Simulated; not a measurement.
# TlPt2: a trial structure relaxed, part 2 of 4

Where does TlPt2 go from the start given, AlB2 type (P6/mmm, No. 191)?

DFT PBE, scalar-relativistic, plane waves, PAW.

### Step 5. Full relaxation

input.yaml

```yaml
crystal:
  lattice:
    - [4.4102808255, 0.0, 0.0]
    - [-2.2051404127, 3.8194152327, 0.0]
    - [0.0, 0.0, 3.6537014657]
  atoms:
    - { symbol: Tl, position: [0.0, 0.0, 0.0] }
    - { symbol: Pt, position: [0.3333333333, 0.6666666667, 0.5] }
    - { symbol: Pt, position: [0.6666666667, 0.3333333333, 0.5] }
basis:
  ecutwfc: 420
kpoints:
  mp_grid: { grid: [12, 12, 12] }
hamiltonian:
  xc: pbe
scf:
  occupations: { method: gaussian, width: 0.1 }
output:
  forces: true
  stress: true
  eigenvalues: true
relax:
  adjacent_minimum: "off"
  f_tol: 0.01
  max_steps: 80
  cell: { stress_tol: 0.05 }
```

Command:

```bash
> dft run input.yaml --threads 1 --pin off --max-ram 2560MiB --backend cpu --events-out ev --progress --plain --runs-dir out
```

The log of the run:

```text
Warning: RAYON_NUM_THREADS=1 ignored (pool sized by the plan → 1); use --threads N
Engine: dft, x86_64-unknown-linux-gnu
Pseudopotentials: kind: paw
Pseudopotential: Tl, paw, valence charge 13, recommended cutoff 420 eV (normal), Tl.paw
Pseudopotential: Pt, paw, valence charge 18, recommended cutoff 420 eV (normal), Pt.paw
Functional definition: PBE
  parameter kappa = 0.804
  parameter beta = 0.06672455060314922
  exchange = pbe_x(kappa = kappa, mu = beta*pi^2/3)
  correlation = pbe_c(beta = beta)
Crystal: 3 atoms, lattice volume = 61.545 Å³
Basis set: ecut = 420 eV, 1219 PW (Γ), exchange–correlation on 60×60×50 points (8 copies of the dense FFT grid, shifted against one another)
Bands: 30, of which v1, the nominal top of the filled ones, is band 25 counted from 1 (24 counted from 0)
Symmetry: 24 space group operations
Space group: P6/mmm (ITA 191), of the structure as read, at distance tolerance 3.9e-5 Å
k-points: 133 of 1728
Non-local potential: Tl, projectors of the file, l = 0: 2, l = 1: 2, l = 2: 2, l = 3: 1
Non-local potential: Pt, projectors of the file, l = 0: 3, l = 1: 2, l = 2: 2, l = 3: 1
PAW form: soft (Blöchl's): semilocal exchange-correlation on the pseudo side does not see the compensation charge
PAW one-centre angular grid: Tl, 590 points (default); XC on 64 Gauss nodes
PAW one-centre angular grid: Pt, 590 points (default); XC on 64 Gauss nodes
Initial density: superposition of atomic densities (neutral atoms: chi_scale 0, normalization atom), corrected by the library's trained network
Initial wavefunctions: pseudopotential atomic-orbital guess
Functional: x = pbe(κ = 0.804, μ = 0.2195149727645171), c = pbe(β = 0.06672455060314922)
SCF iter   1: F=—  HF=-36489.486581 eV  |F-HF|=—  |Δ(HF+E_count)|=         —  Δρ=7.51e-3  dr2=1.21e-2  ethr=1.77e-3  ⟨swp⟩=5.2  Hψ=14839  notcnv=0
preconditioner: auto → Kerker (q_TF=auto, 2.627 Å⁻¹)  [metal: Δε(μ)=0.023 eV  Ē_g=10.044 eV  σ=0.100 eV  W_gap=0.13  n_scr=20 (ndim 8)  ℏωp=27.2 eV  f_vac=0.000  D(μ)=1.23/eV (n_scr^D=8)]
SCF iter   2: F=—  HF=-36489.487429 eV  |F-HF|=—  |Δ(HF+E_count)|=   8.48e-4  Δρ=3.77e-3  dr2=3.61e-3  ethr=2.48e-5  ⟨swp⟩=2.0  Hψ=5923  notcnv=0
SCF iter   3: F=—  HF=-36489.487086 eV  |F-HF|=—  |Δ(HF+E_count)|=   3.42e-4  Δρ=5.37e-4  dr2=2.82e-4  ethr=7.37e-6  ⟨swp⟩=2.6  Hψ=6578  notcnv=0
SCF iter   4: F=—  HF=-36489.487042 eV  |F-HF|=—  |Δ(HF+E_count)|=   4.45e-5  Δρ=1.59e-4  dr2=2.87e-5  ethr=5.75e-7  ⟨swp⟩=2.1  Hψ=5201  notcnv=0
SCF iter   5: F=—  HF=-36489.487039 eV  |F-HF|=—  |Δ(HF+E_count)|=   2.41e-6  Δρ=7.46e-5  dr2=4.51e-6  ethr=5.86e-8  ⟨swp⟩=2.3  Hψ=5669  notcnv=0
SCF iter   6: F=—  HF=-36489.487039 eV  |F-HF|=—  |Δ(HF+E_count)|=   1.60e-7  Δρ=1.66e-5  dr2=2.02e-7  ethr=9.20e-9  ⟨swp⟩=2.0  Hψ=5255  notcnv=0
SCF iter   7: F=-36489.487039 eV  HF=-36489.487039 eV  |F-HF|=1.70e-9  |Δ(HF+E_count)|=   5.22e-8  Δρ=4.80e-6  dr2=1.47e-8  ethr=2.04e-10  ⟨swp⟩=6.9  Hψ=15125  notcnv=0
SCF 1 converged in 7 iterations: F = -36489.487039 eV  dr2 = 1.47e-8
relax step   1: F+E_penalty+E_count = -36489.48703926 eV  Δ(F+E_penalty+E_count) = +0.000e0 eV  max|allowed force component| = 1.357e-16 eV/Å  Δτ_max = 0.0000 Å  P = -0.086 GPa  Ω = 61.545 Å³  (7 SCF iters, dr2 threshold 1.00e-7 eV, accepted)
Crystal: 3 atoms, lattice volume = 61.810 Å³
Initial density: handed on by an earlier stage of this run
Initial wavefunctions: those handed on with the density
iter 1 solved again at ethr=1.36e-6 eV; its pass at ethr=3.10e-3 eV (dr2=6.67e-4 eV) is discarded
SCF iter   1: F=—  HF=-36489.489585 eV  |F-HF|=—  |Δ(HF+E_count)|=         —  Δρ=1.04e-3  dr2=9.16e-4  ethr=1.36e-6  ⟨swp⟩=2.1  Hψ=21344  notcnv=0
preconditioner: auto → Kerker (q_TF=auto, 2.625 Å⁻¹)  [metal: Δε(μ)=0.020 eV  Ē_g=10.035 eV  σ=0.100 eV  W_gap=0.11  n_scr=20 (ndim 8)  ℏωp=27.1 eV  f_vac=0.000  D(μ)=1.27/eV (n_scr^D=8)]
SCF iter   2: F=—  HF=-36489.489468 eV  |F-HF|=—  |Δ(HF+E_count)|=   1.17e-4  Δρ=5.70e-4  dr2=3.11e-4  ethr=1.36e-6  ⟨swp⟩=1.0  Hψ=3990  notcnv=0
SCF iter   3: F=—  HF=-36489.489417 eV  |F-HF|=—  |Δ(HF+E_count)|=   5.08e-5  Δρ=1.32e-4  dr2=1.75e-5  ethr=6.34e-7  ⟨swp⟩=2.0  Hψ=4871  notcnv=0
SCF iter   4: F=—  HF=-36489.489417 eV  |F-HF|=—  |Δ(HF+E_count)|=   1.58e-7  Δρ=2.95e-5  dr2=1.02e-6  ethr=3.58e-8  ⟨swp⟩=2.4  Hψ=6725  notcnv=0
iter 5 did not close the SCF: its close was put off for the readings that it lacked (scf_convergence_deferred on its scf_iter line)
SCF iter   5: F=-36489.489417 eV  HF=-36489.489417 eV  |F-HF|=4.52e-8  |Δ(HF+E_count)|=   2.14e-8  Δρ=8.46e-6  dr2=9.06e-8  ethr=2.09e-9  ⟨swp⟩=2.0  Hψ=5409  notcnv=0
SCF iter   6: F=-36489.489417 eV  HF=-36489.489417 eV  |F-HF|=3.38e-9  |Δ(HF+E_count)|=   1.44e-8  Δρ=2.41e-6  dr2=6.86e-9  ethr=1.85e-10  ⟨swp⟩=2.0  Hψ=12645  notcnv=0
the search or the solves at the SCF's close seem to have found levels that the self-consistency loop had missed (the run counts 1). By its estimate they hold under 1e-12 electrons; where the run keeps them, the occupations were computed again with them
SCF 2 converged in 6 iterations: F = -36489.489417 eV  dr2 = 6.86e-9
relax step   2: F+E_penalty+E_count = -36489.48941697 eV  Δ(F+E_penalty+E_count) = -2.378e-3 eV  max|allowed force component| = 1.789e-16 eV/Å  Δτ_max = 0.0000 Å  P = +0.238 GPa  Ω = 61.810 Å³  energy of the carried Pulay correction = -2.600e-5 eV  (6 SCF iters, dr2 threshold 3.00e-7 eV, accepted)
Crystal: 3 atoms, lattice volume = 62.338 Å³
Basis set: ecut = 420 eV, 1243 PW (Γ), exchange–correlation on 60×60×50 points (8 copies of the dense FFT grid, shifted against one another)
iter 1 solved again at ethr=1.99e-6 eV; its pass at ethr=3.10e-3 eV (dr2=9.78e-4 eV) is discarded
SCF iter   1: F=—  HF=-36489.489528 eV  |F-HF|=—  |Δ(HF+E_count)|=         —  Δρ=9.61e-4  dr2=9.82e-4  ethr=1.99e-6  ⟨swp⟩=1.7  Hψ=18950  notcnv=0
preconditioner: auto → Kerker (q_TF=auto, 2.621 Å⁻¹)  [metal: Δε(μ)=0.018 eV  Ē_g=9.987 eV  σ=0.100 eV  W_gap=0.10  n_scr=20 (ndim 8)  ℏωp=27.0 eV  f_vac=0.000  D(μ)=1.31/eV (n_scr^D=8)]
SCF iter   2: F=—  HF=-36489.489387 eV  |F-HF|=—  |Δ(HF+E_count)|=   1.42e-4  Δρ=5.10e-4  dr2=3.10e-4  ethr=1.99e-6  ⟨swp⟩=1.0  Hψ=3990  notcnv=0
SCF iter   3: F=—  HF=-36489.489320 eV  |F-HF|=—  |Δ(HF+E_count)|=   6.63e-5  Δρ=1.14e-4  dr2=1.70e-5  ethr=6.32e-7  ⟨swp⟩=2.1  Hψ=4763  notcnv=0
SCF iter   4: F=—  HF=-36489.489326 eV  |F-HF|=—  |Δ(HF+E_count)|=   5.49e-6  Δρ=2.97e-5  dr2=7.29e-7  ethr=3.47e-8  ⟨swp⟩=2.2  Hψ=5005  notcnv=0
iter 5 did not close the SCF: its close was put off for the readings that it lacked (scf_convergence_deferred on its scf_iter line)
SCF iter   5: F=-36489.489326 eV  HF=-36489.489326 eV  |F-HF|=1.07e-8  |Δ(HF+E_count)|=   5.84e-8  Δρ=6.57e-6  dr2=4.93e-8  ethr=1.49e-9  ⟨swp⟩=2.0  Hψ=5313  notcnv=0
SCF iter   6: F=-36489.489326 eV  HF=-36489.489326 eV  |F-HF|=3.64e-9  |Δ(HF+E_count)|=  5.68e-10  Δρ=2.07e-6  dr2=6.44e-9  ethr=1.01e-10  ⟨swp⟩=2.0  Hψ=12620  notcnv=0
SCF 3 converged in 6 iterations: F = -36489.489326 eV  dr2 = 6.44e-9
relax step   3: F+E_penalty+E_count = -36489.48932598 eV  Δ(F+E_penalty+E_count) = +9.099e-5 eV  max|allowed force component| = 8.018e-17 eV/Å  Δτ_max = 0.0000 Å  P = -0.329 GPa  Ω = 62.338 Å³  energy of the carried Pulay correction = -2.111e-4 eV  (6 SCF iters, dr2 threshold 2.50e-7 eV, accepted)
Crystal: 3 atoms, lattice volume = 62.107 Å³
iter 1 solved again at ethr=2.13e-7 eV; its pass at ethr=3.10e-3 eV (dr2=1.04e-4 eV) is discarded
SCF iter   1: F=—  HF=-36489.489645 eV  |F-HF|=—  |Δ(HF+E_count)|=         —  Δρ=3.66e-4  dr2=1.39e-4  ethr=2.13e-7  ⟨swp⟩=2.0  Hψ=17591  notcnv=0
preconditioner: auto → Kerker (q_TF=auto, 2.623 Å⁻¹)  [metal: Δε(μ)=0.015 eV  Ē_g=10.008 eV  σ=0.100 eV  W_gap=0.09  n_scr=20 (ndim 8)  ℏωp=27.1 eV  f_vac=0.000  D(μ)=1.30/eV (n_scr^D=8)]
SCF iter   2: F=—  HF=-36489.489631 eV  |F-HF|=—  |Δ(HF+E_count)|=   1.37e-5  Δρ=1.89e-4  dr2=3.98e-5  ethr=2.13e-7  ⟨swp⟩=1.1  Hψ=4009  notcnv=0
SCF iter   3: F=—  HF=-36489.489622 eV  |F-HF|=—  |Δ(HF+E_count)|=   9.04e-6  Δρ=4.61e-5  dr2=3.26e-6  ethr=8.13e-8  ⟨swp⟩=1.2  Hψ=4027  notcnv=0
iter 4 did not close the SCF: its close was put off for the readings that it lacked (scf_convergence_deferred on its scf_iter line)
SCF iter   4: F=-36489.489621 eV  HF=-36489.489621 eV  |F-HF|=2.89e-8  |Δ(HF+E_count)|=   8.21e-7  Δρ=1.46e-5  dr2=1.60e-7  ethr=6.65e-9  ⟨swp⟩=1.4  Hψ=4113  notcnv=0
iter 5 did not close the SCF: its close was put off for the readings that it lacked (scf_convergence_deferred on its scf_iter line)
SCF iter   5: F=-36489.489621 eV  HF=-36489.489621 eV  |F-HF|=5.82e-11  |Δ(HF+E_count)|=   9.31e-9  Δρ=3.22e-6  dr2=6.33e-9  ethr=3.27e-10  ⟨swp⟩=2.5  Hψ=6456  notcnv=0
SCF iter   6: F=-36489.489621 eV  HF=-36489.489621 eV  |F-HF|=3.93e-10  |Δ(HF+E_count)|=  9.68e-10  Δρ=8.40e-7  dr2=9.34e-10  ethr=1.29e-11  ⟨swp⟩=1.1  Hψ=11274  notcnv=0
SCF 4 converged in 6 iterations: F = -36489.489621 eV  dr2 = 9.34e-10
relax step   4: F+E_penalty+E_count = -36489.48962105 eV  Δ(F+E_penalty+E_count) = -2.951e-4 eV  max|allowed force component| = 4.934e-17 eV/Å  Δτ_max = 0.0000 Å  P = +0.003 GPa  Ω = 62.107 Å³  energy of the carried Pulay correction = -1.208e-4 eV  (6 SCF iters, dr2 threshold 3.00e-7 eV, accepted)
Initial wavefunctions: pseudopotential atomic-orbital guess (no wavefunctions were taken with the density)
iter 1 solved again at ethr=1.31e-7 eV; its pass at ethr=3.10e-3 eV (dr2=6.41e-5 eV) is discarded
SCF iter   1: F=—  HF=-36489.489734 eV  |F-HF|=—  |Δ(HF+E_count)|=         —  Δρ=4.14e-5  dr2=7.37e-8  ethr=1.31e-7  ⟨swp⟩=3.0  Hψ=24129  notcnv=0
preconditioner: auto → Kerker (q_TF=auto, 2.623 Å⁻¹)  [metal: Δε(μ)=0.017 eV  Ē_g=10.009 eV  σ=0.100 eV  W_gap=0.10  n_scr=20 (ndim 8)  ℏωp=27.1 eV  f_vac=0.000  D(μ)=1.30/eV (n_scr^D=8)]
SCF iter   2: F=—  HF=-36489.489745 eV  |F-HF|=—  |Δ(HF+E_count)|=   1.09e-5  Δρ=2.15e-5  dr2=1.92e-8  ethr=1.50e-10  ⟨swp⟩=2.3  Hψ=6663  notcnv=0
SCF iter   3: F=—  HF=-36489.489746 eV  |F-HF|=—  |Δ(HF+E_count)|=   1.21e-6  Δρ=1.20e-6  dr2=3.07e-10  ethr=3.93e-11  ⟨swp⟩=2.0  Hψ=6046  notcnv=0
SCF iter   4: F=—  HF=-36489.489746 eV  |F-HF|=—  |Δ(HF+E_count)|=   1.67e-9  Δρ=2.53e-7  dr2=6.50e-11  ethr=1.00e-12  ⟨swp⟩=2.0  Hψ=4717  notcnv=0
iter 5 did not close the SCF: its close was put off for the readings that it lacked (scf_convergence_deferred on its scf_iter line)
SCF iter   5: F=-36489.489746 eV  HF=-36489.489746 eV  |F-HF|=7.28e-12  |Δ(HF+E_count)|=  2.18e-11  Δρ=8.44e-8  dr2=1.14e-11  ethr=1.00e-12  ⟨swp⟩=1.0  Hψ=3990  notcnv=0
iter 6 did not close the SCF: its close was put off for the readings that it lacked (scf_convergence_deferred on its scf_iter line)
SCF iter   6: F=-36489.489746 eV  HF=-36489.489746 eV  |F-HF|=1.46e-11  |Δ(HF+E_count)|=  7.28e-12  Δρ=2.02e-8  dr2=4.76e-13  ethr=1.00e-12  ⟨swp⟩=1.0  Hψ=3990  notcnv=0
iter 7 did not close the SCF: its close was put off for the readings that it lacked (scf_convergence_deferred on its scf_iter line)
SCF iter   7: F=-36489.489746 eV  HF=-36489.489746 eV  |F-HF|=0.00e0  |Δ(HF+E_count)|=    0.00e0  Δρ=5.06e-9  dr2=1.05e-14  ethr=1.00e-12  ⟨swp⟩=1.0  Hψ=3990  notcnv=0
iter 8 did not close the SCF: its close was put off for the readings that it lacked (scf_convergence_deferred on its scf_iter line)
SCF iter   8: F=-36489.489746 eV  HF=-36489.489746 eV  |F-HF|=7.28e-12  |Δ(HF+E_count)|=  7.28e-12  Δρ=1.19e-9  dr2=1.10e-15  ethr=1.00e-12  ⟨swp⟩=1.0  Hψ=3990  notcnv=0
SCF iter   9: F=-36489.489746 eV  HF=-36489.489746 eV  |F-HF|=7.28e-12  |Δ(HF+E_count)|=  7.28e-12  Δρ=2.33e-10  dr2=3.03e-17  ethr=1.00e-12  ⟨swp⟩=2.0  Hψ=10545  notcnv=0
SCF 5 converged in 9 iterations: F = -36489.489746 eV  dr2 = 3.03e-17
relax step   5: F+E_penalty+E_count = -36489.48974580 eV  Δ(F+E_penalty+E_count) = -1.247e-4 eV  max|allowed force component| = 7.401e-17 eV/Å  Δτ_max = 0.0000 Å  P = +0.003 GPa  Ω = 62.107 Å³  stress off target by 5.68e-3 GPa  SCF on the basis re-selected at this cell (its energy is not comparable with the rows above)  (9 SCF iters)
basis re-selected at this cell: Δ(F+E_penalty+E_count) = -1.247e-4 eV, ΔP = -0.000 GPa vs the last step (what re-selecting the basis moved, of the pressure what is left beyond the Pulay correction that the steps carried, after the strain that the cell walked since its last selection, with what the two solves' SCF thresholds leave and, on support functions, any second-order correction that the steps lacked; it is no measure of the basis error at this ecutwfc). This SCF's stress stands 5.68e-3 GPa from its target on what of the cell is left free (relax.cell.stress_tol is 5.00e-2 GPa) and its largest allowed force component is 7.40e-17 eV/Å (relax.f_tol is 1.00e-2 eV/Å): within both
SCF converged after 9 iterations
Free energy (F): -36489.489746 eV
Harris-Foulkes:  -36489.489746 eV  (|F-HF|=7.28e-12)
Internal energy: -36489.483261 eV  (E = F + TS)
E sigma→0 (E₀):  -36489.486503 eV
Entropy (-TS):   -0.006485 eV (-2.162 meV/atom)
Fermi energy:    15.417585 eV
--- Per-component energies (eV) ---
  E_band       = -444.789817
  E_kinetic    = 1612.934393
  E_local      = -4859.547097  (includes V_loc(G=0)·N_el)
  E_nonlocal   = 718.820635
  E_hartree    = 1843.398603
  E_xc         = -751.856104
  E_vxc        = -744.810040  (∫ρ·V_xc dr)
  E_paw        = -29077.699325  (= ΣΔE_a)
  E_vpaw       = -858.985364  (= ΣTr[D̂ρ^β])
  E_aug_tail   = 0.000449  (compensation charges beyond the density's cutoff)
  E_ewald      = -5975.534816
  E_smearing   = -0.006485  (= −TS)
  E_closure    = 0.000000  (closes the sum)
  Σ components = -36489.489746   (vs F -36489.489746, Δ=0.00e0)
--- Forces (eV/Å), atoms counted from 1 ---
  atom   1  Tl    -0.00000000     0.00000000     0.00000000
  atom   2  Pt     0.00000000     0.00000000     0.00000000
  atom   3  Pt    -0.00000000    -0.00000000     0.00000000
  max |Σ_I F_I| component: 9.25e-18 eV/Å
--- Stress (GPa, compression-positive) ---
        0.005685       0.000000       0.000000
        0.000000       0.005685       0.000000
        0.000000       0.000000      -0.003347
  P = ⅓ Tr σ = 0.0027 GPa (0.027 kbar)
--- Band table (eV; the first three rows and the last of 133) ---
  k-point 0: bands = ["-82.5239", "-82.4647", "-37.1593", "-37.1593", "-36.7339", "-36.7339", "-36.3711", "-36.2755", "4.1616", "4.3785", "4.3785", "4.3984", "4.3984", "6.0319", "11.3813", "11.7959", "11.7959", "12.0701", "12.0701", "12.3229", "12.3229", "13.7588", "14.5474", "14.5474", "16.8725", "18.5353", "20.7907", "20.7907", "21.5408", "21.5408"]
  k-point 1: bands = ["-82.5239", "-82.4647", "-37.1593", "-37.1593", "-36.7339", "-36.7339", "-36.3716", "-36.2759", "4.1859", "4.3757", "4.3757", "4.3871", "4.3871", "6.1118", "11.3595", "11.8376", "11.8376", "12.0706", "12.0706", "12.3094", "12.3094", "13.8301", "14.5028", "14.5028", "16.4624", "18.7059", "20.8483", "20.8483", "21.6236", "21.6236"]
  k-point 2: bands = ["-82.5239", "-82.4647", "-37.1592", "-37.1592", "-36.7338", "-36.7338", "-36.3728", "-36.2769", "4.2510", "4.3566", "4.3566", "4.3679", "4.3679", "6.3526", "11.2652", "11.9561", "11.9561", "12.0719", "12.0719", "12.2731", "12.2731", "14.0329", "14.3780", "14.3780", "15.6248", "19.0019", "21.0091", "21.0091", "21.8585", "21.8585"]
  k-point 132: bands = ["-82.4943", "-82.4943", "-37.2053", "-36.9478", "-36.9478", "-36.6853", "-36.3295", "-36.3295", "4.2120", "4.2120", "4.4306", "4.4306", "4.5631", "9.0654", "9.7927", "11.0366", "11.0366", "11.8962", "11.8962", "14.3958", "14.3958", "14.4487", "14.5723", "14.8536", "15.7878", "15.7878", "16.0145", "17.6274", "17.6274", "26.2507"]
--- Relaxed structure (4 steps of the walk, 4 accepted, 1 SCFs on fresh bases) ---
  F+E_penalty+E_count = -36489.48974580 eV   max|allowed force component| = 7.401e-17 eV/Å   (the final SCF, on the basis selected at the relaxed cell)
  cell:  # Å, volume = 62.1074 Å³
    - [4.394794275810352, -2.876629225057232e-11, 0.0]
    - [-2.197397137880264, 3.8060034872725828, 0.0]
    - [0.0, 0.0, 3.713089639872702]
  atoms:
    - { symbol: Tl, position: [-5.15605351869655e-35, -1.820893146671217e-35, 0.0] }
    - { symbol: Pt, position: [0.3333333333333333, 0.6666666666666665, 0.4999999999999999] }
    - { symbol: Pt, position: [0.6666666666666667, 0.3333333333333333, 0.4999999999999999] }
```

Run time: 48 s. Hardware: 1 thread of Intel Xeon Platinum 8488C (Sapphire Rapids), shared host; peak memory 0.51 GiB.

Step by step:

| step | energy from step 1 (eV/cell) | largest force component (eV/Å) | pressure (GPa) | volume (Å³) |
| --- | --- | --- | --- | --- |
| 1 | 0.0000 | 0.0000 | -0.09 | 61.55 |
| 2 | -0.0024 | 0.0000 | 0.24 | 61.81 |
| 3 | -0.0023 | 0.0000 | -0.33 | 62.34 |
| 4 | -0.0026 | 0.0000 | 0.00 | 62.11 |
| 5 | -0.0027 | 0.0000 | 0.00 | 62.11 |

Step 1 is the start. Step 5 repeats the geometry before it on a plane-wave basis chosen anew for that cell, so its energy need not be comparable with the rows above.

|  | before | after | change |
| --- | --- | --- | --- |
| a (Å) | 4.410 | 4.395 | -0.4 % |
| b (Å) | 4.410 | 4.395 | -0.4 % |
| c (Å) | 3.654 | 3.713 | +1.6 % |
| volume (Å³/atom) | 20.52 | 20.70 | +0.9 % |
| shortest distance (Å) | 2.546 | 2.537 | -0.4 % |
| space group (0.01 Å) | P6/mmm | P6/mmm | same |

The run keeps the 24 symmetry operations of the start, so it could not have lowered the symmetry.

### Step 6. Changed: basis.precision f64, eigensolver.kind davidson

input.yaml

```yaml
crystal:
  lattice:
    - [4.3947942758, 0.0, 0.0]
    - [-2.1973971379, 3.8060034873, 0.0]
    - [0.0, 0.0, 3.7130896399]
  atoms:
    - { symbol: Tl, position: [0.0, 0.0, 0.0] }
    - { symbol: Pt, position: [0.3333333333, 0.6666666667, 0.5] }
    - { symbol: Pt, position: [0.6666666667, 0.3333333333, 0.5] }
basis:
  ecutwfc: 420
  precision: f64
kpoints:
  mp_grid: { grid: [12, 12, 12] }
hamiltonian:
  xc: pbe
scf:
  occupations: { method: gaussian, width: 0.1 }
  eigensolver: { kind: davidson }
output:
  forces: true
  eigenvalues: true
  stress: true
```

Command:

```bash
> dft run input.yaml --threads 1 --pin off --max-ram 2560MiB --backend cpu --events-out ev --progress --plain --runs-dir out
```

The log of the run (excerpt; [...] marks lines left out):

```text
Warning: RAYON_NUM_THREADS=1 ignored (pool sized by the plan → 1); use --threads N
[...]
[... 4 set-up lines as earlier in the session ...]
[...]
Crystal: 3 atoms, lattice volume = 62.107 Å³
[...]
Fermi energy:    15.417566 eV
[...]
--- Forces (eV/Å), atoms counted from 1 ---
  atom   1  Tl    -0.00000000    -0.00000000     0.00000000
  atom   2  Pt     0.00000000    -0.00000000     0.00000000
  atom   3  Pt     0.00000000     0.00000000     0.00000000
[...]
--- Stress (GPa, compression-positive) ---
        0.005696      -0.000000       0.000000
       -0.000000       0.005696       0.000000
        0.000000       0.000000      -0.003407
  P = ⅓ Tr σ = 0.0027 GPa (0.027 kbar)
--- Band table (eV; the first three rows and the last of 133) ---
[...]
```

Run time: 13 s. Hardware: 1 thread of Intel Xeon Platinum 8488C (Sapphire Rapids), shared host; peak memory 0.45 GiB.

```csv
run,ending,energy change,pressure (GPa),gap (eV),force (eV/Å),cycles,time
step 5,converged,0,0.0,0.00,0.00,-,48 s
variant,converged,0.0 meV/atom,0.0,0.00,0.00,7,13 s
```

Same state: the changed arithmetic precision and solver leaves the energy within 0.5 meV/atom.

### Step 7. Reference for the rattle test

input.yaml

```yaml
crystal:
  lattice:
    - [0.0, 0.0, -3.7130896399]
    - [2.1973971379, -3.8060034873, 0.0]
    - [-6.5921914137, -3.8060034872, 0.0]
  atoms:
    - { symbol: Tl, position: [0.0, 0.5, 0.5] }
    - { symbol: Tl, position: [0.0, 0.0, 0.0] }
    - { symbol: Pt, position: [0.5, 0.5, 0.8333333333] }
    - { symbol: Pt, position: [0.5, 0.0, 0.3333333333] }
    - { symbol: Pt, position: [0.5, 0.0, 0.6666666667] }
    - { symbol: Pt, position: [0.5, 0.5, 0.1666666667] }
basis:
  ecutwfc: 420
kpoints:
  mp_grid: { grid: [6, 6, 4] }
hamiltonian:
  xc: pbe
scf:
  occupations: { method: gaussian, width: 0.1 }
output:
  forces: true
  stress: true
  eigenvalues: true
```

Command:

```bash
> dft run input.yaml --threads 1 --pin off --max-ram 2560MiB --backend cpu --events-out ev --progress --plain --runs-dir out
```

The log of the run (excerpt; [...] marks lines left out):

```text
Warning: RAYON_NUM_THREADS=1 ignored (pool sized by the plan → 1); use --threads N
[...]
[... 4 set-up lines as earlier in the session ...]
[...]
Crystal: 6 atoms, lattice volume = 124.215 Å³
[...]
  atom   3  Pt    -0.03934175    -0.02271397     0.00000000
  atom   4  Pt    -0.03934175    -0.02271397     0.00000000
  atom   5  Pt     0.03934175     0.02271397     0.00000000
  atom   6  Pt     0.03934175     0.02271397     0.00000000
[...]
--- Stress (GPa, compression-positive) ---
        0.051615      -0.098985       0.000000
       -0.098985       0.165914      -0.000000
        0.000000       0.000000      -0.853896
  P = ⅓ Tr σ = -0.2121 GPa (-2.121 kbar)
--- Band table (eV; the first three rows and the last of 48) ---
[...]
```

It took 16 s on 1 thread of Intel Xeon Platinum 8488C (Sapphire Rapids), shared host; peak memory 0.56 GiB.

The cell is 2 times the relaxed one, so that distortions of longer period can show.

[end of part 2 of 4]
